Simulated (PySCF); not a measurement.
# Ra(amd)2: forces at shaken geometries

How stiff is Ra(amd)2? Its atoms are displaced at random by several amounts. The species was built from a template and needn't be a known compound.

The runs use PySCF 2.14.0; BP86, Ra CRENBL with ECP78, N def2-SVP, C def2-SVP, H def2-SVP; scalar-relativistic core potentials, no spin–orbit coupling.

## 1. Where the work starts

13 atoms, charge 0, spin multiplicity 1.

Bond lengths: Ra1–N2 2.762 Å, Ra1–N3 2.762 Å, Ra1–C4 3.143 Å, Ra1–N8 2.762 Å, Ra1–N9 2.762 Å, Ra1–C10 3.143 Å, N2–C4 1.340 Å, N2–H6 1.026 Å, N3–C4 1.340 Å, N3–H7 1.026 Å, C4–H5 1.124 Å, N8–C10 1.340 Å, N8–H12 1.026 Å, N9–C10 1.340 Å, N9–H13 1.026 Å, C10–H11 1.124 Å. Angles: N2–Ra1–N3 50.4°, N2–Ra1–C4 25.2°, N2–Ra1–N8 145.0°, N2–Ra1–N9 145.0°, N2–Ra1–C10 154.8°, N3–Ra1–C4 25.2°, N3–Ra1–N8 145.0°, N3–Ra1–N9 145.0°, N3–Ra1–C10 154.8°, C4–Ra1–N8 154.8°, C4–Ra1–N9 154.8°, C4–Ra1–C10 180.0°, N8–Ra1–N9 50.4°, N8–Ra1–C10 25.2°, N9–Ra1–C10 25.2°, Ra1–N2–C4 93.5°, Ra1–N2–H6 155.9°, C4–N2–H6 110.6° and more.

As a file:

```xyz
13

Ra    0.0000    0.0000    0.0000
N     0.8310    0.8310    2.4995
N    -0.8310   -0.8310    2.4995
C     0.0000    0.0000    3.1427
H     0.0000    0.0000    4.2663
H     1.3809    1.3809    3.1682
H    -1.3809   -1.3809    3.1682
N     0.8310   -0.8310   -2.4995
N    -0.8310    0.8310   -2.4995
C     0.0000    0.0000   -3.1427
H     0.0000    0.0000   -4.2663
H     1.3809   -1.3809   -3.1682
H    -1.3809    1.3809   -3.1682
```

Formal oxidation states: Ra +2. Ligands: amd is formamidinate. An earlier session relaxed this geometry at BP86, Ra CRENBL with ECP78, N def2-SVP, C def2-SVP, H def2-SVP (singlet, point group D2d).

Its energy there is -322.849121 Eh.

## 2. Atoms moved at random, σ = 0.15 Å

Input file run.py (the lines that set the calculation):

```python
mol = gto.M(atom='''
Ra    -0.15705     0.06581     0.00256
N      0.64688     0.81499     2.68994
N     -0.71497    -0.69954     2.41251
C      0.16844     0.02385     3.15991
H     -0.01665     0.16695     4.36359
H      1.13820     1.46643     3.22653
H     -1.39700    -1.61557     3.20582
N      0.96626    -0.99323    -2.47019
N     -0.62475     0.86712    -2.36750
C     -0.15973    -0.06684    -3.39970
H      0.07514    -0.12527    -4.24025
H      1.53124    -1.39167    -3.38735
H     -1.45602     1.48697    -3.19586''',
    basis={'Ra': 'CRENBL', 'N': 'def2-SVP', 'C': 'def2-SVP', 'H': 'def2-SVP'},
    ecp={'Ra': 'CRENBL'},
    charge=0, spin=0)
mf = dft.RKS(mol, xc='B88,P86')
mf.grids.atom_grid = (50, 194)
mf = mf.density_fit()  # fitting sets: Ra AutoAux, N def2-universal-JKFIT, C def2-universal-JKFIT, H def2-universal-JKFIT
mf.conv_tol = 1e-08; mf.max_cycle = 55
mf.kernel(dm0)  # dm0: the density of the relaxed state
```

Command:

```sh
OMP_NUM_THREADS=4 python run.py
```

The program printed:

```text
init E= -322.062378121579
  HOMO = -0.324149179649863  LUMO = -0.320323506381088  gap/eV = 0.10410
cycle= 1 E= -321.687361246721  delta_E= 0.375  |g|= 1.48  |ddm|= 3.33
  HOMO = -0.0359714183026899  LUMO = -0.0149258010830195  gap/eV = 0.57268
cycle= 2 E= -298.859490884768  delta_E= 22.8  |g|= 5.79  |ddm|= 14.4
  HOMO = -0.0867197561231769  LUMO = -0.0607064253015626  gap/eV = 0.70786
cycle= 3 E= -321.88923052075  delta_E=  -23  |g|= 1.36  |ddm|= 13.2
  HOMO = -0.081085867561443  LUMO = -0.05660565521901  gap/eV = 0.66614
cycle= 4 E= -321.43815845461  delta_E= 0.451  |g|= 1.77  |ddm|= 3.92
  HOMO = -0.142252566011287  LUMO = -0.0495822766533716  gap/eV = 2.52169
cycle= 5 E= -322.104393270159  delta_E= -0.666  |g|= 1.02  |ddm|=  2.6
  HOMO = -0.129394962884614  LUMO = -0.0512913465571602  gap/eV = 2.12531
cycle= 6 E= -322.384483348346  delta_E= -0.28  |g|= 0.237  |ddm|=  1.3
  HOMO = -0.138596638146692  LUMO = -0.0809644764437714  gap/eV = 1.56825
cycle= 7 E= -322.381773804246  delta_E= 0.00271  |g|= 0.271  |ddm|= 0.609
  HOMO = -0.148722961230638  LUMO = -0.0761165856647761  gap/eV = 1.97572
cycle= 8 E= -322.398629460944  delta_E= -0.0169  |g|= 0.0776  |ddm|= 0.299
  HOMO = -0.14409939760732  LUMO = -0.0767041801212738  gap/eV = 1.83392
cycle= 9 E= -322.399991476875  delta_E= -0.00136  |g|= 0.0332  |ddm|= 0.0982
  HOMO = -0.146411622410918  LUMO = -0.0764128109995283  gap/eV = 1.90476
cycle= 10 E= -322.400265415474  delta_E= -0.000274  |g|= 0.0102  |ddm|= 0.0453
  HOMO = -0.146017906933779  LUMO = -0.0758122638823728  gap/eV = 1.91039
cycle= 11 E= -322.40028590659  delta_E= -2.05e-05  |g|= 0.00539  |ddm|= 0.0131
  HOMO = -0.146233242935524  LUMO = -0.0760117988397813  gap/eV = 1.91082
cycle= 12 E= -322.400292636018  delta_E= -6.73e-06  |g|= 0.00216  |ddm|= 0.00642
  HOMO = -0.146156721461749  LUMO = -0.0759717144528373  gap/eV = 1.90983
cycle= 13 E= -322.400293894732  delta_E= -1.26e-06  |g|= 0.000629  |ddm|= 0.00263
  HOMO = -0.146150324273608  LUMO = -0.075987142797171  gap/eV = 1.90924
cycle= 14 E= -322.400293985084  delta_E= -9.04e-08  |g|= 0.00021  |ddm|= 0.000759
  HOMO = -0.146151606693904  LUMO = -0.0759858893512195  gap/eV = 1.90931
cycle= 15 E= -322.400294000157  delta_E= -1.51e-08  |g|= 1.99e-05  |ddm|= 0.000321
  HOMO = -0.146152986232425  LUMO = -0.0759860389321023  gap/eV = 1.90934
cycle= 16 E= -322.400294000263  delta_E= -1.06e-10  |g|= 8.82e-06  |ddm|= 9.12e-05
  HOMO = -0.146150974577267  LUMO = -0.0759868047359298  gap/eV = 1.90926
Extra cycle  E= -322.400294000083  delta_E= 1.8e-10  |g|= 2.78e-05  |ddm|= 7.25e-05
converged SCF energy = -322.400294000083
```

It took 6.9 s on 4 threads of Arm Neoverse V1, shared host.

It gives: E = -322.400294 Eh (+12.213 eV from the relaxed state), HOMO -3.98 eV, LUMO -2.07 eV, Mulliken charge on Ra1 +1.05 e, largest force component 28.035 eV/Å. 

```tsv
atom	Fx	Fy	Fz (eV/Å)
Ra1	0.919	-0.660	0.212
N2	19.004	28.035	-17.887
N3	-3.701	-5.846	3.156
C4	-19.797	-25.636	18.146
H5	0.389	-1.541	-1.072
H6	1.338	1.655	0.893
H7	2.572	3.196	-2.704
N8	-2.140	1.304	-5.969
N9	-3.581	0.352	-9.498
C10	0.948	0.466	24.055
H11	2.910	-0.475	-15.194
H12	-1.245	0.568	2.695
H13	2.383	-1.419	3.167
```

## 3. Atoms moved at random, σ = 0.1 Å

Input file run.py (the lines that set the calculation):

```python
mol = gto.M(atom='''
Ra     0.01958     0.04336     0.04079
N      0.94433     0.87258     2.49263
N     -0.90522    -0.88335     2.51917
C      0.00687    -0.01406     3.29355
H     -0.00590    -0.07372     4.29213
H      1.36394     1.27776     3.18740
H     -1.42596    -1.33398     3.10232
N      0.89155    -0.77232    -2.43169
N     -0.88279     0.82179    -2.46436
C     -0.11098     0.00469    -3.30517
H     -0.07477    -0.06274    -4.45200
H      1.43624    -1.35167    -3.06544
H     -1.25690     1.47166    -3.20933''',
    basis={'Ra': 'CRENBL', 'N': 'def2-SVP', 'C': 'def2-SVP', 'H': 'def2-SVP'},
    ecp={'Ra': 'CRENBL'},
    charge=0, spin=0)
mf = dft.RKS(mol, xc='B88,P86')
mf.grids.atom_grid = (50, 194)
mf = mf.density_fit()  # fitting sets: Ra AutoAux, N def2-universal-JKFIT, C def2-universal-JKFIT, H def2-universal-JKFIT
mf.conv_tol = 1e-08; mf.max_cycle = 55
mf.kernel(dm0)  # dm0: the density of the relaxed state
```

Command:

```sh
OMP_NUM_THREADS=4 python run.py
```

The program printed:

```text
init E= -322.561896469754
  HOMO = -0.198503048454407  LUMO = -0.109550928463028  gap/eV = 2.42051
cycle= 1 E= -322.669453698874  delta_E= -0.108  |g|= 0.458  |ddm|=  1.2
  HOMO = -0.0825209821881394  LUMO = -0.0330270387139606  gap/eV = 1.34680
cycle= 2 E= -322.442115296294  delta_E= 0.227  |g|= 1.01  |ddm|= 1.96
  HOMO = -0.14795660635714  LUMO = -0.0365401480531689  gap/eV = 3.03180
cycle= 3 E= -322.684942734472  delta_E= -0.243  |g|= 0.386  |ddm|= 1.71
  HOMO = -0.151979817409795  LUMO = -0.0385904042235514  gap/eV = 3.08548
cycle= 4 E= -322.722766881429  delta_E= -0.0378  |g|= 0.0773  |ddm|= 0.485
  HOMO = -0.151656559171361  LUMO = -0.0397699694958373  gap/eV = 3.04459
cycle= 5 E= -322.723591618552  delta_E= -0.000825  |g|= 0.0587  |ddm|= 0.141
  HOMO = -0.150058451386871  LUMO = -0.0390734901707013  gap/eV = 3.02005
cycle= 6 E= -322.724291605422  delta_E= -0.0007  |g|= 0.0234  |ddm|= 0.0773
  HOMO = -0.149940087359812  LUMO = -0.038813794129042  gap/eV = 3.02390
cycle= 7 E= -322.724374708179  delta_E= -8.31e-05  |g|= 0.0157  |ddm|= 0.0404
  HOMO = -0.150444894821153  LUMO = -0.0388234223851042  gap/eV = 3.03737
cycle= 8 E= -322.72443853106  delta_E= -6.38e-05  |g|= 0.00189  |ddm|= 0.022
  HOMO = -0.150405604389421  LUMO = -0.0388666218238037  gap/eV = 3.03513
cycle= 9 E= -322.724439271632  delta_E= -7.41e-07  |g|= 0.000776  |ddm|= 0.00271
  HOMO = -0.150360918962328  LUMO = -0.0388768980689954  gap/eV = 3.03363
cycle= 10 E= -322.724439483316  delta_E= -2.12e-07  |g|= 0.000326  |ddm|= 0.00137
  HOMO = -0.150390376174783  LUMO = -0.0388839978228859  gap/eV = 3.03424
cycle= 11 E= -322.724439508427  delta_E= -2.51e-08  |g|= 5.31e-05  |ddm|= 0.000495
  HOMO = -0.150391678858131  LUMO = -0.038882080517039  gap/eV = 3.03433
cycle= 12 E= -322.724439509208  delta_E= -7.8e-10  |g|= 8.66e-06  |ddm|= 0.000216
  HOMO = -0.150391835933661  LUMO = -0.0388824884074056  gap/eV = 3.03432
Extra cycle  E= -322.724439508937  delta_E= 2.71e-10  |g|= 3.32e-05  |ddm|= 4.8e-05
converged SCF energy = -322.724439508937
```

Wall time 5.9 s (4 threads of Arm Neoverse V1, shared host).

It gives: E = -322.724440 Eh (+3.393 eV from the relaxed state), HOMO -4.09 eV, LUMO -1.06 eV, Mulliken charge on Ra1 +1.07 e, largest force component 11.342 eV/Å. 

```tsv
atom	Fx	Fy	Fz (eV/Å)
Ra1	-0.011	-0.081	0.097
N2	-6.789	-6.419	-1.929
N3	7.532	6.930	-2.571
C4	-0.321	-0.299	-11.342
H5	0.148	0.050	4.850
H6	4.064	3.861	5.430
H7	-4.577	-4.071	5.237
N8	-3.174	2.065	-3.318
N9	0.729	-0.433	-4.603
C10	2.861	-1.240	6.300
H11	-0.245	0.235	1.114
H12	0.365	-0.514	-0.391
H13	-0.582	-0.083	1.127
```

## 4. Atoms moved at random, σ = 0.1 Å

Input file run.py (the lines that set the calculation):

```python
mol = gto.M(atom='''
Ra    -0.06607    -0.11882    -0.06949
N      0.87310     0.74408     2.52183
N     -0.92559    -0.88673     2.62968
C     -0.21878     0.11900     3.19651
H      0.09555     0.11365     4.27828
H      1.45411     1.49027     3.13890
H     -1.36207    -1.41496     3.12457
N      0.74997    -0.90081    -2.35934
N     -0.72070     0.77071    -2.58818
C     -0.02070    -0.04010    -3.08800
H      0.20508     0.02514    -4.36582
H      1.40715    -1.35931    -3.32350
H     -1.47105     1.45788    -3.09544''',
    basis={'Ra': 'CRENBL', 'N': 'def2-SVP', 'C': 'def2-SVP', 'H': 'def2-SVP'},
    ecp={'Ra': 'CRENBL'},
    charge=0, spin=0)
mf = dft.RKS(mol, xc='B88,P86')
mf.grids.atom_grid = (50, 194)
mf = mf.density_fit()  # fitting sets: Ra AutoAux, N def2-universal-JKFIT, C def2-universal-JKFIT, H def2-universal-JKFIT
mf.conv_tol = 1e-08; mf.max_cycle = 55
mf.kernel(dm0)  # dm0: the density of the relaxed state
```

Command:

```sh
OMP_NUM_THREADS=4 python run.py
```

The program printed:

```text
init E= -322.525729440624
  HOMO = -0.258330425702105  LUMO = -0.116827963379215  gap/eV = 3.85048
cycle= 1 E= -322.581147021921  delta_E= -0.0554  |g|= 0.618  |ddm|= 1.58
  HOMO = -0.0691343724129361  LUMO = -0.0436572818317931  gap/eV = 0.69327
cycle= 2 E= -321.53212825992  delta_E= 1.05  |g|= 1.98  |ddm|= 6.17
  HOMO = -0.155202480237088  LUMO = -0.0485656058922483  gap/eV = 2.90174
cycle= 3 E= -322.654009358253  delta_E= -1.12  |g|= 0.361  |ddm|= 5.43
  HOMO = -0.147744674156831  LUMO = -0.0453271736973342  gap/eV = 2.78692
cycle= 4 E= -322.678333898493  delta_E= -0.0243  |g|= 0.199  |ddm|= 0.629
  HOMO = -0.15141762500734  LUMO = -0.0451552471194052  gap/eV = 2.89155
cycle= 5 E= -322.686145105574  delta_E= -0.00781  |g|= 0.0827  |ddm|= 0.263
  HOMO = -0.151032540344323  LUMO = -0.0456844805314489  gap/eV = 2.86667
cycle= 6 E= -322.687551494837  delta_E= -0.00141  |g|= 0.0315  |ddm|= 0.135
  HOMO = -0.150919835901139  LUMO = -0.0458202588829959  gap/eV = 2.85991
cycle= 7 E= -322.687785333217  delta_E= -0.000234  |g|= 0.00688  |ddm|= 0.0532
  HOMO = -0.151793627761105  LUMO = -0.0457980984745543  gap/eV = 2.88429
cycle= 8 E= -322.687796568177  delta_E= -1.12e-05  |g|= 0.00246  |ddm|= 0.0212
  HOMO = -0.151692965586337  LUMO = -0.0457668322366782  gap/eV = 2.88240
cycle= 9 E= -322.687798212585  delta_E= -1.64e-06  |g|= 0.000599  |ddm|= 0.00447
  HOMO = -0.151754117582863  LUMO = -0.0457935428453595  gap/eV = 2.88333
cycle= 10 E= -322.687798288554  delta_E= -7.6e-08  |g|= 0.00025  |ddm|= 0.00181
  HOMO = -0.151754227783348  LUMO = -0.0458005167183639  gap/eV = 2.88315
cycle= 11 E= -322.687798304254  delta_E= -1.57e-08  |g|= 6.25e-05  |ddm|= 0.000385
  HOMO = -0.15175385937482  LUMO = -0.0457995154703372  gap/eV = 2.88316
cycle= 12 E= -322.687798305178  delta_E= -9.24e-10  |g|= 2.32e-05  |ddm|= 0.000134
  HOMO = -0.151755967313861  LUMO = -0.0458002151162127  gap/eV = 2.88320
Extra cycle  E= -322.687798304658  delta_E= 5.2e-10  |g|= 5.15e-05  |ddm|= 8.44e-05
converged SCF energy = -322.687798304658
```

It took 6 s on 4 threads of Arm Neoverse V1, shared host.

Result: E = -322.687798 Eh (+4.390 eV from the relaxed state), HOMO -4.13 eV, LUMO -1.25 eV, Mulliken charge on Ra1 +1.00 e, largest force component 10.409 eV/Å. 

```tsv
atom	Fx	Fy	Fz (eV/Å)
Ra1	-0.118	0.179	2.004
N2	-1.322	1.132	0.862
N3	7.645	10.409	-8.807
C4	4.280	-1.407	-0.741
H5	-1.430	0.195	0.386
H6	-1.977	-2.096	-1.216
H7	-7.249	-8.271	8.709
N8	2.888	-2.337	-5.346
N9	-9.556	9.596	3.967
C10	6.810	-5.735	-7.228
H11	-0.611	-0.501	2.462
H12	-1.994	1.141	4.047
H13	2.635	-2.307	0.901
```

## 5. The displacements side by side

| σ (Å) | energy rise (eV) | harmonic estimate −½ F·u (eV) | largest force component (eV/Å) |
| --- | --- | --- | --- |
| 0.1 | 3.393 | 3.240 | 11.34 |
| 0.1 | 4.390 | 4.532 | 10.41 |
| 0.15 | 12.213 | 12.189 | 28.04 |

Every displacement raises the energy. These are double-zeta-type bases without diffuse functions. Spin–orbit coupling is left out.
